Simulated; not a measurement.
# HfSn3O8: the cell at several levels of theory, part 2 of 3

The system is HfSn3O8, rutile host, a generated structure that needn't be the ground state.

Plane waves. Earlier steps stand in the parts before.

**3. Relaxing with r2SCAN**

It starts from the cell of step 2.

Contents of input.yaml:

```yaml
crystal:
  lattice:
    - [3.4186405226, -3.4301029319, 0.0]
    - [3.4186405226, 3.4301029319, 0.0]
    - [0.0, 0.0, 6.4842718996]
  atoms:
    - { symbol: Sn, position: [0.5, 0.5, 0.2494892043] }
    - { symbol: Sn, position: [0.0, 0.0, 0.0] }
    - { symbol: O, position: [0.1944173354, 0.1944173354, 0.2500784546] }
    - { symbol: O, position: [0.8055826646, 0.8055826646, 0.2500784546] }
    - { symbol: O, position: [0.694695914, 0.305304086, 0.0] }
    - { symbol: O, position: [0.305304086, 0.694695914, 0.0] }
    - { symbol: Sn, position: [0.5, 0.5, 0.7505107957] }
    - { symbol: Hf, position: [0.0, 0.0, 0.5] }
    - { symbol: O, position: [0.1944173354, 0.1944173354, 0.7499215454] }
    - { symbol: O, position: [0.8055826646, 0.8055826646, 0.7499215454] }
    - { symbol: O, position: [0.6934201272, 0.3065798728, 0.5] }
    - { symbol: O, position: [0.3065798728, 0.6934201272, 0.5] }
kpoints:
  mp_grid: { grid: [6, 6, 4] }
hamiltonian:
  xc: r2scan
scf:
  occupations: { method: fermi_dirac, width: 0.02 }
relax:
  f_tol: 0.005
  cell: {}
```

Log:

```text
Engine: dft, x86_64-unknown-linux-gnu
Pseudopotentials: kind: paw
Pseudopotential: Sn, paw, valence charge 14, recommended cutoff 500 eV (meta_gga), Sn.paw
Pseudopotential: O, paw, valence charge 6, recommended cutoff 500 eV (meta_gga), O.paw
Pseudopotential: Hf, paw, valence charge 26, recommended cutoff 500 eV (meta_gga), Hf.paw
Functional definition: r2SCAN
  parameter k0 = 0.174
  parameter k1 = 0.065
  parameter a1 = 4.9479
  exchange = r2scan_x(k0 = k0, k1 = k1, a1 = a1)
  correlation = r2scan_c
Crystal: 12 atoms, lattice volume = 152.073 Å³
Basis set: ecut = 500 eV, 3871 PW (Γ), exchange–correlation on 144×144×192 points (64 copies of the dense FFT grid, shifted against one another)
Bands: 70, of which v1, the nominal top of the filled ones, is band 58 counted from 1 (57 counted from 0)
Symmetry: 8 space group operations
Space group: Cmmm (ITA 65), of the structure as read, at distance tolerance 5.3e-5 Å
k-points: 39 of 144
Non-local potential: Sn, projectors of the file, l = 0: 2, l = 1: 2, l = 2: 2, l = 3: 2
Non-local potential: O, projectors of the file, l = 0: 2, l = 1: 2, l = 2: 1
Non-local potential: Hf, projectors of the file, l = 0: 3, l = 1: 2, l = 2: 2, l = 3: 3
PAW form: soft (Blöchl's): semilocal exchange-correlation on the pseudo side does not see the compensation charge
PAW frozen core: Sn, regenerated for the run's functional (the file was generated under x = pbe(κ = 0.804, μ = 0.2195149727645171), c = pbe(β = 0.06672455060314922))
PAW frozen core: O, regenerated for the run's functional (the file was generated under x = pbe(κ = 0.804, μ = 0.2195149727645171), c = pbe(β = 0.06672455060314922))
PAW frozen core: Hf, regenerated for the run's functional (the file was generated under x = pbe(κ = 0.804, μ = 0.2195149727645171), c = pbe(β = 0.06672455060314922))
PAW one-centre angular grid: Sn, 590 points (default); XC on 249 of its mesh's 2787 points in the sphere
PAW one-centre angular grid: O, 302 points (default); XC on 160 Gauss nodes
PAW one-centre angular grid: Hf, 974 points (default); XC on 160 Gauss nodes
Initial density: superposition of atomic densities (neutral atoms: chi_scale 0, normalization atom), corrected by the library's trained network
Initial wavefunctions: pseudopotential atomic-orbital guess
Functional: x = r2scan, c = r2scan; τ floored in thin density (d = 2e-4 eV/Å³)
SCF iter   1: F=—  HF=-38404.474456 eV  |F-HF|=—  |Δ(HF+E_count)|=         —  Δρ=1.09e-2  dr2=1.44e-1  dr2_τ=5.57e-1  ethr=1.77e-3  ⟨swp⟩=5.6  Hψ=10438  notcnv=0  defer=40
preconditioner: auto → Resta (q_TF=auto, 2.608 Å⁻¹)  ε∞=3.7  [insulator: Δε(μ)=2.340 eV  Ē_g=19.570 eV  σ=0.020 eV  W_gap=1.00  n_scr=40 (ndim 8)  ℏωp=32.2 eV  f_vac=0.052  D(μ)=0.00/eV (n_scr^D=0)  ε∞_Penn≈3.7]
SCF iter   2: F=—  HF=-38404.636896 eV  |F-HF|=—  |Δ(HF+E_count)|=   1.62e-1  Δρ=6.17e-3  dr2=3.45e-2  dr2_τ=3.42e-3  ethr=1.24e-4  ⟨swp⟩=2.4  Hψ=5706  notcnv=0  defer=209
SCF iter   3: F=—  HF=-38404.636111 eV  |F-HF|=—  |Δ(HF+E_count)|=   7.86e-4  Δρ=2.58e-3  dr2=5.21e-3  dr2_τ=6.14e-4  ethr=2.97e-5  ⟨swp⟩=2.1  Hψ=5005  notcnv=0  defer=92
automatic band count: iteration 3 solves 67 bands in place of 70: the levels show a gap, and the empty bands left out lie too high to hold charge; the band table lists the bands solved (type scf.n_extra_bands for more)
SCF iter   4: F=—  HF=-38404.635192 eV  |F-HF|=—  |Δ(HF+E_count)|=   9.19e-4  Δρ=5.28e-4  dr2=4.83e-4  dr2_τ=1.28e-4  ethr=4.49e-6  ⟨swp⟩=2.0  Hψ=5022  notcnv=0  defer=92
SCF iter   5: F=—  HF=-38404.635177 eV  |F-HF|=—  |Δ(HF+E_count)|=   1.47e-5  Δρ=2.07e-4  dr2=5.75e-5  dr2_τ=5.36e-6  ethr=4.16e-7  ⟨swp⟩=2.0  Hψ=4750  notcnv=0  defer=92
SCF iter   6: F=—  HF=-38404.635364 eV  |F-HF|=—  |Δ(HF+E_count)|=   1.87e-4  Δρ=1.21e-4  dr2=1.94e-5  dr2_τ=2.77e-6  ethr=4.95e-8  ⟨swp⟩=2.0  Hψ=4033  notcnv=0  defer=92
SCF iter   7: F=—  HF=-38404.635361 eV  |F-HF|=—  |Δ(HF+E_count)|=   3.14e-6  Δρ=2.70e-5  dr2=1.03e-6  dr2_τ=1.14e-7  ethr=1.68e-8  ⟨swp⟩=2.0  Hψ=3981  notcnv=0  defer=92
SCF iter   8: F=—  HF=-38404.635361 eV  |F-HF|=—  |Δ(HF+E_count)|=   2.47e-7  Δρ=1.12e-5  dr2=2.01e-7  dr2_τ=1.50e-8  ethr=8.92e-10  ⟨swp⟩=2.0  Hψ=4122  notcnv=0  defer=92
SCF iter   9: F=-38404.635361 eV  HF=-38404.635361 eV  |F-HF|=9.74e-9  |Δ(HF+E_count)|=   1.04e-8  Δρ=3.77e-6  dr2=1.75e-8  dr2_τ=2.53e-9  ethr=8.62e-11  ⟨swp⟩=5.0  Hψ=9543  notcnv=0
SCF 1 converged in 9 iterations: F = -38404.635361 eV  dr2 = 1.75e-8
relax step   1: F+E_penalty+E_count = -38404.63536125 eV  Δ(F+E_penalty+E_count) = +0.000e0 eV  max|allowed force component| = 1.824e-1 eV/Å  Δτ_max = 0.0000 Å  P = -6.942 GPa  Ω = 152.073 Å³  (9 SCF iters, dr2 threshold 1.00e-7 eV, accepted)
Crystal: 12 atoms, lattice volume = 146.339 Å³
Basis set: ecut = 500 eV, 3727 PW (Γ), exchange–correlation on 144×144×192 points (64 copies of the dense FFT grid, shifted against one another)
Initial density: handed on by an earlier stage of this run
Initial wavefunctions: those handed on with the density
iter 1 solved again at ethr=5.32e-5 eV; its pass at ethr=3.10e-3 eV (dr2=6.18e-2 eV) is discarded
SCF iter   1: F=—  HF=-38404.680847 eV  |F-HF|=—  |Δ(HF+E_count)|=         —  Δρ=5.81e-3  dr2=6.07e-2  dr2_τ=1.26e-1  ethr=5.32e-5  ⟨swp⟩=3.3  Hψ=12528  notcnv=0
automatic band count: iteration 1 solves 67 bands in place of 70: the levels show a gap, and the empty bands left out lie too high to hold charge; the band table lists the bands solved (type scf.n_extra_bands for more)
preconditioner: auto → Resta (q_TF=auto, 2.625 Å⁻¹)  ε∞=4.0  [insulator: Δε(μ)=2.692 eV  Ē_g=18.943 eV  σ=0.020 eV  W_gap=1.00  n_scr=36 (ndim 8)  ℏωp=32.8 eV  f_vac=0.039  D(μ)=0.00/eV (n_scr^D=0)  ε∞_Penn≈4.0]
SCF iter   2: F=—  HF=-38404.760103 eV  |F-HF|=—  |Δ(HF+E_count)|=   7.93e-2  Δρ=2.75e-3  dr2=1.48e-2  dr2_τ=4.68e-4  ethr=5.24e-5  ⟨swp⟩=3.6  Hψ=4835  notcnv=0
SCF iter   3: F=—  HF=-38404.757830 eV  |F-HF|=—  |Δ(HF+E_count)|=   2.27e-3  Δρ=9.44e-4  dr2=1.24e-3  dr2_τ=1.13e-4  ethr=1.28e-5  ⟨swp⟩=3.4  Hψ=4280  notcnv=0
SCF iter   4: F=—  HF=-38404.757272 eV  |F-HF|=—  |Δ(HF+E_count)|=   5.59e-4  Δρ=4.14e-4  dr2=2.34e-4  dr2_τ=4.04e-5  ethr=1.07e-6  ⟨swp⟩=2.0  Hψ=5101  notcnv=0
SCF iter   5: F=—  HF=-38404.757502 eV  |F-HF|=—  |Δ(HF+E_count)|=   2.31e-4  Δρ=1.66e-4  dr2=5.02e-5  dr2_τ=2.66e-6  ethr=2.02e-7  ⟨swp⟩=3.0  Hψ=5027  notcnv=0
SCF iter   6: F=—  HF=-38404.757509 eV  |F-HF|=—  |Δ(HF+E_count)|=   6.87e-6  Δρ=1.60e-4  dr2=2.93e-5  dr2_τ=4.11e-6  ethr=4.33e-8  ⟨swp⟩=2.0  Hψ=4875  notcnv=0
SCF iter   7: F=-38404.757501 eV  HF=-38404.757502 eV  |F-HF|=3.22e-7  |Δ(HF+E_count)|=   7.45e-6  Δρ=2.88e-5  dr2=1.08e-6  dr2_τ=1.05e-7  ethr=1.03e-9  ⟨swp⟩=4.0  Hψ=12188  notcnv=0
SCF 2 converged in 7 iterations: F = -38404.757501 eV  dr2 = 1.08e-6
relax step   2: F+E_penalty+E_count = -38404.75750135 eV  Δ(F+E_penalty+E_count) = -1.221e-1 eV  max|allowed force component| = 7.627e-2 eV/Å  Δτ_max = 0.0078 Å  P = +0.761 GPa  Ω = 146.339 Å³  energy of the carried Pulay correction = +2.614e-3 eV  (7 SCF iters, dr2 threshold 1.20e-6 eV, accepted)
Crystal: 12 atoms, lattice volume = 146.812 Å³
Basis set: ecut = 500 eV, 3735 PW (Γ), exchange–correlation on 144×144×192 points (64 copies of the dense FFT grid, shifted against one another)
iter 1 solved again at ethr=9.87e-7 eV; its pass at ethr=3.10e-3 eV (dr2=1.14e-3 eV) is discarded
SCF iter   1: F=—  HF=-38404.758611 eV  |F-HF|=—  |Δ(HF+E_count)|=         —  Δρ=6.06e-4  dr2=1.09e-3  dr2_τ=2.46e-3  ethr=9.87e-7  ⟨swp⟩=3.0  Hψ=11641  notcnv=0
automatic band count: iteration 1 solves 67 bands in place of 70: the levels show a gap, and the empty bands left out lie too high to hold charge; the band table lists the bands solved (type scf.n_extra_bands for more)
preconditioner: auto → Resta (q_TF=auto, 2.623 Å⁻¹)  ε∞=4.0  [insulator: Δε(μ)=2.654 eV  Ē_g=18.885 eV  σ=0.020 eV  W_gap=1.00  n_scr=36 (ndim 8)  ℏωp=32.7 eV  f_vac=0.048  D(μ)=0.00/eV (n_scr^D=0)  ε∞_Penn≈4.0]
SCF iter   2: F=—  HF=-38404.759185 eV  |F-HF|=—  |Δ(HF+E_count)|=   5.73e-4  Δρ=3.03e-4  dr2=2.43e-4  dr2_τ=7.49e-6  ethr=9.43e-7  ⟨swp⟩=2.1  Hψ=4053  notcnv=0
SCF iter   3: F=—  HF=-38404.759138 eV  |F-HF|=—  |Δ(HF+E_count)|=   4.73e-5  Δρ=1.37e-4  dr2=2.63e-5  dr2_τ=3.85e-6  ethr=2.09e-7  ⟨swp⟩=2.0  Hψ=3839  notcnv=0
SCF iter   4: F=—  HF=-38404.759117 eV  |F-HF|=—  |Δ(HF+E_count)|=   2.10e-5  Δρ=5.64e-5  dr2=3.50e-6  dr2_τ=3.23e-7  ethr=2.26e-8  ⟨swp⟩=2.0  Hψ=4843  notcnv=0
SCF iter   5: F=-38404.759116 eV  HF=-38404.759117 eV  |F-HF|=8.97e-7  |Δ(HF+E_count)|=   8.17e-7  Δρ=2.88e-5  dr2=1.13e-6  dr2_τ=1.39e-7  ethr=1.03e-9  ⟨swp⟩=5.0  Hψ=10459  notcnv=0
SCF 3 converged in 5 iterations: F = -38404.759116 eV  dr2 = 1.13e-6
relax step   3: F+E_penalty+E_count = -38404.75911643 eV  Δ(F+E_penalty+E_count) = -1.615e-3 eV  max|allowed force component| = 2.688e-2 eV/Å  Δτ_max = 0.0027 Å  P = -0.034 GPa  Ω = 146.812 Å³  energy of the carried Pulay correction = +2.394e-3 eV  (5 SCF iters, dr2 threshold 1.20e-6 eV, accepted)
[... 9 lines left out ...]
relax step   4: F+E_penalty+E_count = -38404.75922123 eV  Δ(F+E_penalty+E_count) = -1.048e-4 eV  max|allowed force component| = 9.023e-3 eV/Å  Δτ_max = 0.0006 Å  P = -0.020 GPa  Ω = 146.784 Å³  energy of the carried Pulay correction = +2.407e-3 eV  (4 SCF iters, dr2 threshold 5.26e-8 eV, accepted)
[... 10 lines left out ...]
relax step   5: F+E_penalty+E_count = -38404.75925143 eV  Δ(F+E_penalty+E_count) = -3.020e-5 eV  max|allowed force component| = 7.352e-4 eV/Å  Δτ_max = 0.0003 Å  P = +0.000 GPa  Ω = 146.757 Å³  energy of the carried Pulay correction = +2.420e-3 eV  (5 SCF iters, dr2 threshold 6.50e-9 eV, accepted)
Initial wavefunctions: pseudopotential atomic-orbital guess (no wavefunctions were taken with the density)
iter 1 solved again at ethr=8.25e-8 eV; its pass at ethr=3.10e-3 eV (dr2=9.57e-5 eV) is discarded
SCF iter   1: F=—  HF=-38404.756026 eV  |F-HF|=—  |Δ(HF+E_count)|=         —  Δρ=1.02e-4  dr2=1.43e-6  dr2_τ=5.78e-6  ethr=8.25e-8  ⟨swp⟩=3.9  Hψ=19039  notcnv=0
preconditioner: auto → Resta (q_TF=auto, 2.623 Å⁻¹)  ε∞=3.7  [insulator: Δε(μ)=2.657 eV  Ē_g=19.775 eV  σ=0.020 eV  W_gap=1.00  n_scr=36 (ndim 8)  ℏωp=32.7 eV  f_vac=0.047  D(μ)=0.00/eV (n_scr^D=0)  ε∞_Penn≈3.7]
SCF iter   2: F=—  HF=-38404.756656 eV  |F-HF|=—  |Δ(HF+E_count)|=   6.30e-4  Δρ=5.33e-5  dr2=4.11e-7  dr2_τ=4.76e-7  ethr=1.23e-9  ⟨swp⟩=2.3  Hψ=4678  notcnv=0
SCF iter   3: F=—  HF=-38404.756657 eV  |F-HF|=—  |Δ(HF+E_count)|=   8.50e-7  Δρ=8.36e-6  dr2=2.73e-8  dr2_τ=1.46e-8  ethr=3.54e-10  ⟨swp⟩=2.0  Hψ=4251  notcnv=0
SCF iter   4: F=—  HF=-38404.756657 eV  |F-HF|=—  |Δ(HF+E_count)|=   7.11e-9  Δρ=1.29e-6  dr2=1.76e-9  dr2_τ=3.12e-10  ethr=2.36e-11  ⟨swp⟩=2.0  Hψ=4992  notcnv=0
SCF iter   5: F=—  HF=-38404.756657 eV  |F-HF|=—  |Δ(HF+E_count)|=   1.18e-9  Δρ=5.32e-7  dr2=2.62e-10  dr2_τ=3.66e-11  ethr=1.52e-12  ⟨swp⟩=2.0  Hψ=3828  notcnv=0
SCF iter   6: F=-38404.756657 eV  HF=-38404.756657 eV  |F-HF|=1.46e-11  |Δ(HF+E_count)|=  2.04e-10  Δρ=1.09e-7  dr2=2.00e-11  dr2_τ=3.06e-12  ethr=1.00e-12  ⟨swp⟩=5.3  Hψ=9980  notcnv=0
SCF 6 converged in 6 iterations: F = -38404.756657 eV  dr2 = 2.00e-11
relax step   6: F+E_penalty+E_count = -38404.75665727 eV  Δ(F+E_penalty+E_count) = +2.594e-3 eV  max|allowed force component| = 7.436e-4 eV/Å  Δτ_max = 0.0000 Å  P = +0.015 GPa  Ω = 146.757 Å³  stress off target by 2.15e-2 GPa  SCF on the basis re-selected at this cell (its energy is not comparable with the rows above)  (6 SCF iters)
basis re-selected at this cell: Δ(F+E_penalty+E_count) = +2.594e-3 eV, ΔP = +0.014 GPa vs the last step (what re-selecting the basis moved, of the pressure what is left beyond the Pulay correction that the steps carried, after the strain that the cell walked since its last selection, with what the two solves' SCF thresholds leave and, on support functions, any second-order correction that the steps lacked; it is no measure of the basis error at this ecutwfc). This SCF's stress stands 2.15e-2 GPa from its target on what of the cell is left free (relax.cell.stress_tol is 5.00e-2 GPa) and its largest allowed force component is 7.44e-4 eV/Å (relax.f_tol is 5.00e-3 eV/Å): within both
SCF converged after 6 iterations
Free energy (F): -38404.756657 eV
Harris-Foulkes:  -38404.756657 eV  (|F-HF|=1.46e-11)
Internal energy: -38404.756657 eV  (E = F + TS)
E sigma→0 (E₀):  -38404.756657 eV
Fermi energy:    10.997950 eV
--- Per-component energies (eV) ---
  E_band       = -367.111478
  E_kinetic    = 2402.019012
  E_local      = -11433.300563  (includes V_loc(G=0)·N_el)
  E_nonlocal   = -954.612843
  E_hartree    = 5499.388490
  E_xc         = -1984.046410
  E_vxc        = -1438.685993  (∫ρ·V_xc dr)
  E_paw        = -20751.733074  (= ΣΔE_a)
  E_vpaw       = -28.167327  (= ΣTr[D̂ρ^β])
  E_aug_tail   = 0.008232  (compensation charges beyond the density's cutoff)
  E_vtau       = 86.850802  (kinetic-family band-sum trace: ∫τ·v_τ [+ j·A + Jᵃ·Aᵃ] dr)
  E_ewald      = -11184.751456
  E_core_change = 2.271954  (= ΣΔE_core)
  E_smearing   = -0.000000  (= −TS)
  E_closure    = 0.000000  (closes the sum)
  Σ components = -38404.756657   (vs F -38404.756657, Δ=0.00e0)
--- Forces (eV/Å), atoms counted from 1 ---
  atom   1  Sn     0.00000000    -0.00000000     0.00074363
  atom   2  Sn     0.00000000     0.00000000     0.00000000
  atom   3  O      0.00020868     0.00000000     0.00041254
  atom   4  O     -0.00020868     0.00000000     0.00041254
  atom   5  O     -0.00000000     0.00002751    -0.00000000
  atom   6  O      0.00000000    -0.00002751     0.00000000
  atom   7  Sn     0.00000000     0.00000000    -0.00074363
  atom   8  Hf     0.00000000     0.00000000     0.00000000
  atom   9  O      0.00020868    -0.00000000    -0.00041254
  atom  10  O     -0.00020868    -0.00000000    -0.00041254
  atom  11  O     -0.00000000     0.00045873    -0.00000000
  atom  12  O      0.00000000    -0.00045873     0.00000000
  max |Σ_I F_I| component: 1.08e-19 eV/Å
--- Stress (GPa, compression-positive) ---
        0.006541       0.000000       0.000000
        0.000000       0.021478       0.000000
        0.000000       0.000000       0.015650
  P = ⅓ Tr σ = 0.0146 GPa (0.146 kbar)
--- Band table (eV; the first three rows and the last of 39) ---
  k-point 0: bands = ["-52.3052", "-20.5160", "-20.4558", "-20.3770", "-11.8897", "-11.7356", "-11.4601", "-11.2427", "-11.1619", "-10.9136", "-10.8886", "-10.8640", "-10.7808", "-10.7665", "-10.7533", "-10.7189", "-10.7185", "-10.6724", "-10.6604", "-9.8183", "-8.5762", "-8.1082", "-8.0072", "-7.7805", "-7.4902", "-6.7188", "-6.5345", "-0.6418", "-0.6405", "-0.6167", "-0.6024", "-0.5989", "-0.5985", "-0.5787", "1.7116", "2.8437", "4.3600", "5.3383", "5.3682", "5.6293", "5.9228", "6.0431", "6.1228", "6.1486", "6.7805", "6.8410", "7.0629", "7.7751", "7.8492", "7.8978", "8.0270", "8.3135", "8.3861", "8.4599", "8.5475", "8.9815", "9.0262", "9.6693", "12.3263", "14.2243", "16.2867", "16.3056", "16.5227", "16.7502", "17.5220", "18.1771", "19.0203", "20.2479", "20.2727", "20.6282"]
  k-point 1: bands = ["-52.3052", "-20.5181", "-20.4561", "-20.3771", "-11.8335", "-11.6394", "-11.4407", "-11.3476", "-11.0669", "-11.0498", "-10.8946", "-10.8541", "-10.7795", "-10.7718", "-10.7399", "-10.7249", "-10.7178", "-10.7137", "-10.6741", "-9.7117", "-8.8874", "-8.1964", "-7.8675", "-7.6569", "-7.3105", "-6.7247", "-6.6632", "-0.6443", "-0.6407", "-0.6167", "-0.6024", "-0.5968", "-0.5963", "-0.5793", "1.7150", "2.8296", "4.5880", "5.3582", "5.6958", "5.7097", "5.8105", "5.9951", "6.1229", "6.2422", "6.3084", "6.8717", "7.3095", "7.4428", "7.6138", "7.7547", "7.8422", "8.0126", "8.5122", "8.6091", "8.7320", "8.9139", "9.0801", "9.5439", "13.0403", "14.4698", "16.1685", "16.2740", "16.2822", "17.3787", "17.4474", "17.9625", "19.0107", "20.0828", "20.4763", "20.5979"]
  k-point 2: bands = ["-52.3052", "-20.5201", "-20.4563", "-20.3771", "-11.7558", "-11.4452", "-11.4207", "-11.4021", "-11.3494", "-10.9943", "-10.8448", "-10.8219", "-10.8218", "-10.7782", "-10.7732", "-10.7281", "-10.7120", "-10.7091", "-10.7054", "-9.4200", "-9.3361", "-8.3306", "-7.5827", "-7.4975", "-7.1862", "-7.0505", "-6.6067", "-0.6482", "-0.6396", "-0.6166", "-0.6024", "-0.5947", "-0.5940", "-0.5800", "1.7236", "2.8122", "4.9088", "5.3362", "5.4789", "5.7967", "6.1047", "6.1710", "6.3881", "6.4711", "6.4733", "6.5021", "6.7931", "6.9105", "6.9775", "7.7744", "7.8481", "8.0672", "8.6240", "8.6730", "8.9369", "9.0862", "9.1514", "9.1982", "14.0305", "14.5640", "15.5663", "16.2499", "16.2776", "17.3256", "17.7667", "18.9631", "19.0518", "19.0739", "19.8954", "20.3318"]
  k-point 38: bands = ["-52.3051", "-20.5187", "-20.4604", "-20.3829", "-11.5401", "-11.4752", "-11.4584", "-11.4305", "-11.4140", "-11.3560", "-10.8372", "-10.8261", "-10.8026", "-10.7747", "-10.7558", "-10.7221", "-10.7218", "-10.7107", "-10.7063", "-8.9945", "-8.4251", "-8.1414", "-7.7372", "-7.7152", "-7.5870", "-7.2659", "-7.1155", "-0.6500", "-0.6380", "-0.6193", "-0.6011", "-0.6003", "-0.5858", "-0.5857", "2.4442", "2.9453", "3.4846", "4.8078", "5.0104", "5.4303", "5.9388", "6.2109", "6.3070", "6.4036", "6.4800", "7.1415", "7.2322", "7.6204", "8.0909", "8.1574", "8.1689", "8.2159", "8.7719", "8.7883", "8.8040", "8.8172", "8.9370", "8.9982", "14.6194", "15.3469", "15.7661", "15.8496", "15.8885", "16.0842", "18.2699", "19.2745", "19.2793", "19.8607", "19.8754", "20.8609"]
--- Relaxed structure (5 steps of the walk, 5 accepted, 1 SCFs on fresh bases) ---
  F+E_penalty+E_count = -38404.75665727 eV   max|allowed force component| = 7.436e-4 eV/Å   (the final SCF, on the basis selected at the relaxed cell)
  cell:  # Å, volume = 146.7574 Å³
    - [3.375946049359827, -3.3875315246464694, 6.620287498570156e-34]
    - [3.375946049359827, 3.3875315246464694, 1.2499114054298146e-33]
    - [7.6038314254778e-34, 5.55667141697318e-34, 6.416395297618383]
  atoms:
    - { symbol: Sn, position: [0.5, 0.5, 0.2490896281578613] }
    - { symbol: Sn, position: [-1.4196587672197055e-20, -8.928513632773869e-21, -2.2293989503069957e-20] }
    - { symbol: O, position: [0.19536308406633543, 0.19536308406633543, 0.24873804141544004] }
    - { symbol: O, position: [0.8046369159336646, 0.8046369159336646, 0.24873804141544004] }
    - { symbol: O, position: [0.695265564220419, 0.3047344357795809, -2.2293989503069587e-20] }
    - { symbol: O, position: [0.3047344357795809, 0.695265564220419, -2.229398950306963e-20] }
    - { symbol: Sn, position: [0.5, 0.5, 0.7509103718421387] }
    - { symbol: Hf, position: [-1.419658767219689e-20, -8.928513632773703e-21, 0.5] }
    - { symbol: O, position: [0.19536308406633543, 0.19536308406633543, 0.7512619585845599] }
    - { symbol: O, position: [0.8046369159336646, 0.8046369159336646, 0.7512619585845599] }
    - { symbol: O, position: [0.6928736558567239, 0.3071263441432761, 0.5] }
    - { symbol: O, position: [0.3071263441432761, 0.6928736558567239, 0.5] }
```

Wall time 11 s (1 × NVIDIA H100 80GB HBM3 with 2 threads of AMD EPYC 7R13 (Zen 3), shared host); peak host memory 1.1 GiB.

Ionic steps:

| step | energy change (meV/atom) | largest force (eV/Å) | pressure (GPa) | volume (Å³/atom) |
| --- | --- | --- | --- | --- |
| 1 | 0.0 | 0.1824 | -6.94 | 12.673 |
| 2 | -10.2 | 0.0763 | 0.76 | 12.195 |
| 3 | -10.3 | 0.0269 | -0.03 | 12.234 |
| 4 | -10.3 | 0.0090 | -0.02 | 12.232 |
| 5 | -10.3 | 0.0007 | 0.00 | 12.230 |
| 6 | -10.1 | 0.0007 | 0.01 | 12.230 |

Step 6 solves the same cell on a plane-wave basis chosen anew, so the energy can jump there without a move.

The table lists every geometry solved, with passes on a fresh basis, whose energies don't compare exactly with the rows above.

```
                       before   after   change
                a (Å)   6.837   6.752  -1.25 %
                b (Å)   6.860   6.775  -1.24 %
                c (Å)   6.484   6.416  -1.05 %
     volume (Å³/atom)  12.673  12.230  -3.50 %
shortest distance (Å)   2.089   2.057  -1.55 %
          space group    Cmmm    Cmmm     same
```

(Continued in part 3 of 3.)
